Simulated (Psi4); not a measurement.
**GeH2ClF (SMILES [F][GeH2][Cl]): wB97X/aug-cc-pVDZ**

What is the vertical singlet–triplet gap of GeH2ClF at wB97X/aug-cc-pVDZ? 

The results are computed with Psi4 1.11.

1 further run of the same task is left out (set aside as unsound or not needed).

## Step 1: The system as given

GeH2ClF has 5 atoms, charge 0, and is taken as a singlet. As SMILES, `[F][GeH2][Cl]`. Geometry: relaxed at PBE0-D4/def2-TZVP.

Bond lengths: F1–Ge2 1.730 Å, Ge2–Cl3 2.133 Å, Ge2–H4 1.528 Å, Ge2–H5 1.528 Å. Angles: F1–Ge2–Cl3 106.4°, F1–Ge2–H4 107.1°, F1–Ge2–H5 107.1°, Cl3–Ge2–H4 109.1°, Cl3–Ge2–H5 109.1°, H4–Ge2–H5 117.4°.

## Step 2: Energy and gradient at wB97X/aug-cc-pVDZ

input.inp

```
memory 1600 MB

molecule {
  0 1
  F     -0.242000    -0.508000     1.588600
  Ge     0.139900    -0.089200    -0.045500
  Cl    -1.390300     1.244900    -0.698900
  H      0.067600    -1.375500    -0.867400
  H      1.474700     0.654200    -0.018300
  symmetry c1
  no_reorient
  no_com
}

set {
  basis                aug-cc-pVDZ
  reference            rks
  puream               true
  e_convergence        1e-09
  d_convergence        1e-08
  scf_type             pk
  dft_radial_points    99
  dft_spherical_points 590
}

e_tot, wfn = gradient("wb97x", return_wfn=True)
oeprop(wfn, "WIBERG_LOWDIN_INDICES", "LOWDIN_CHARGES", "DIPOLE")
```

Started as:

```
$ psi4 input.inp input.out -n 1
```

input.out:

```text
[...]
  Running in c1 symmetry.
[...]
  Nuclear repulsion =  281.182606757185397
[...]
  Multiplicity = 1
[...]
  Nalpha       = 30
  Nbeta        = 30
[...]
    Number of basis functions: 104
[...]
   @RKS iter   1: -2637.73561630347831   -3.14761e+00   1.14234e-02 ADIIS/DIIS
[...]
   @RKS iter  11: -2638.32936243011864   -3.04681e-11   9.64594e-09 DIIS
[...]
    Orbital Energies [Eh]
    ---------------------
    Doubly Occupied:
       1A   -398.668857     2A   -101.520778     3A    -49.918370
       4A    -44.442078     5A    -44.441504     6A    -44.440525
       7A    -24.752905     8A     -9.558326     9A     -7.318028
      10A     -7.310953    11A     -7.310548    12A     -6.413895
      13A     -4.590198    14A     -4.588062    15A     -4.584139
      16A     -1.427239    17A     -1.415895    18A     -1.411299
      19A     -1.410616    20A     -1.410510    21A     -1.282762
      22A     -0.963455    23A     -0.706997    24A     -0.560155
      25A     -0.555507    26A     -0.548509    27A     -0.484264
      28A     -0.481539    29A     -0.443966    30A     -0.429096
[...]
  @RKS Final Energy: -2638.32936243011864
   => Energetics <=
    Nuclear Repulsion Energy =            281.1826067571853969
    One-Electron Energy =               -4229.5482401671861226
    Two-Electron Energy =                1402.1197677839484186
    DFT Exchange-Correlation Energy =     -92.0834968040666695
    Empirical Dispersion Energy =           0.0000000000000000
    VV10 Nonlocal Energy =                  0.0000000000000000
    Total Energy =                      -2638.3293624301190903
[...]
  -Total Gradient:
     Atom            X                  Y                   Z
    ------   -----------------  -----------------  -----------------
       1        0.003091027686     0.003075890001    -0.012473896615
       2       -0.008075619233     0.000940933866     0.011208587540
       3        0.003859813550    -0.003322313713     0.001542093005
       4        0.000274535382    -0.000744828708    -0.000413286502
       5        0.000860575451     0.000118890198    -0.000044799896
[...]
 Multipole Moments:
 ------------------------------------------------------------------------------------
     Multipole            Electronic (a.u.)      Nuclear  (a.u.)        Total (a.u.)
 ------------------------------------------------------------------------------------
 L = 1.  Multiply by 2.5417464519 to convert [e a0] to [Debye]
 Dipole X            :         38.1114153          -37.4052389            0.7061763
 Dipole Y            :        -24.8380018           24.5959194           -0.2420824
 Dipole Z            :         -0.7320719            0.1405956           -0.5914763
 Magnitude           :                                                    0.9524354
[...]
```

Run time: 3.8 min. Hardware: 1 thread of AMD EPYC 7R43 (Zen 3), shared host; peak memory 0.95 GiB.

## Step 3: The triplet: the energy at U-wB97X/aug-cc-pVDZ

job.in

```
memory 1.6 GB

molecule mol {
  0 3
  F     -0.242000    -0.508000     1.588600
  Ge     0.139900    -0.089200    -0.045500
  Cl    -1.390300     1.244900    -0.698900
  H      0.067600    -1.375500    -0.867400
  H      1.474700     0.654200    -0.018300
  units angstrom
  symmetry c1
}

set globals {
  basis aug-cc-pVDZ
  reference uks
  puream true
  e_convergence 1e-09
  d_convergence 1e-08
  scf_type pk
  dft_radial_points 99
  dft_spherical_points 590
  maxiter 200
}

energy_value = energy("wb97x")
print_variables()
```

Started as:

```
$ psi4 -n 1 job.in job.out
```

job.out:

```text
[...]
  Running in c1 symmetry.
[...]
  Nuclear repulsion =  281.182606757185397
[...]
  Multiplicity = 3
[...]
  Nalpha       = 31
  Nbeta        = 29
[...]
    Number of basis functions: 104
[...]
   @UKS iter   1: -2637.23652001922665   -2.64852e+00   1.26393e-02 DIIS/ADIIS
[...]
   @UKS iter  24: -2638.06258016324364   -5.36602e-11   9.04543e-09 DIIS
[...]
   @S^2 Observed:                2.009324659E+00
[...]
    Orbital Energies [Eh]
    ---------------------
    Alpha Occupied:
       1A   -398.625558     2A   -101.605669     3A    -49.878987
       4A    -44.402304     5A    -44.401188     6A    -44.400961
       7A    -24.737027     8A     -9.641919     9A     -7.408857
      10A     -7.395561    11A     -7.390760    12A     -6.376103
      13A     -4.551444    14A     -4.549345    15A     -4.547264
      16A     -1.391314    17A     -1.378323    18A     -1.376242
      19A     -1.374601    20A     -1.373108    21A     -1.267008
      22A     -1.046571    23A     -0.718106    24A     -0.575363
      25A     -0.573710    26A     -0.557234    27A     -0.531686
      28A     -0.505652    29A     -0.502743    30A     -0.468220
      31A     -0.168320
[...]
  @UKS Final Energy: -2638.06258016324364
   => Energetics <=
    Nuclear Repulsion Energy =            281.1826067571853969
    One-Electron Energy =               -4229.3651353155491961
    Two-Electron Energy =                1402.1788272261430848
    DFT Exchange-Correlation Energy =     -92.0588788310226676
    Empirical Dispersion Energy =           0.0000000000000000
    VV10 Nonlocal Energy =                  0.0000000000000000
    Total Energy =                      -2638.0625801632436378
[...]
 Multipole Moments:
 ------------------------------------------------------------------------------------
     Multipole            Electronic (a.u.)      Nuclear  (a.u.)        Total (a.u.)
 ------------------------------------------------------------------------------------
 L = 1.  Multiply by 2.5417464519 to convert [e a0] to [Debye]
 Dipole X            :          1.1901176           -1.3410865           -0.1509689
 Dipole Y            :         -0.9736396            1.4129620            0.4393224
 Dipole Z            :          0.3556525           -1.1556266           -0.7999741
 Magnitude           :                                                    0.9250700
[...]
```

Run time: 2.3 min. Hardware: 1 thread of AMD EPYC 7R43 (Zen 3), shared host; peak memory 0.95 GiB.

## Step 4: What came out

At wB97X/aug-cc-pVDZ:

| quantity | value |
| --- | --- |
| singlet: total energy | -2638.32936 Eh |
| singlet: dipole moment | 2.42 D |
| singlet: HOMO energy | -11.68 eV |
| singlet: LUMO energy | 1.02 eV |
| singlet: HOMO–LUMO gap | 12.70 eV |
| singlet: largest force on an atom | 0.712 eV/Å |
| triplet: total energy | -2638.06258 Eh |
| triplet: dipole moment | 2.35 D |
| triplet: HOMO energy (highest over α and β) | -4.58 eV |
| triplet: ⟨S²⟩ | 2.009 |
| vertical energy of the triplet above the singlet | 7.260 eV |

In words: At this shape the triplet lies 7.26 eV (167 kcal/mol) above the singlet. The largest force (singlet) is 0.71 eV/Å: the shape isn't a stationary point for this species at this level.
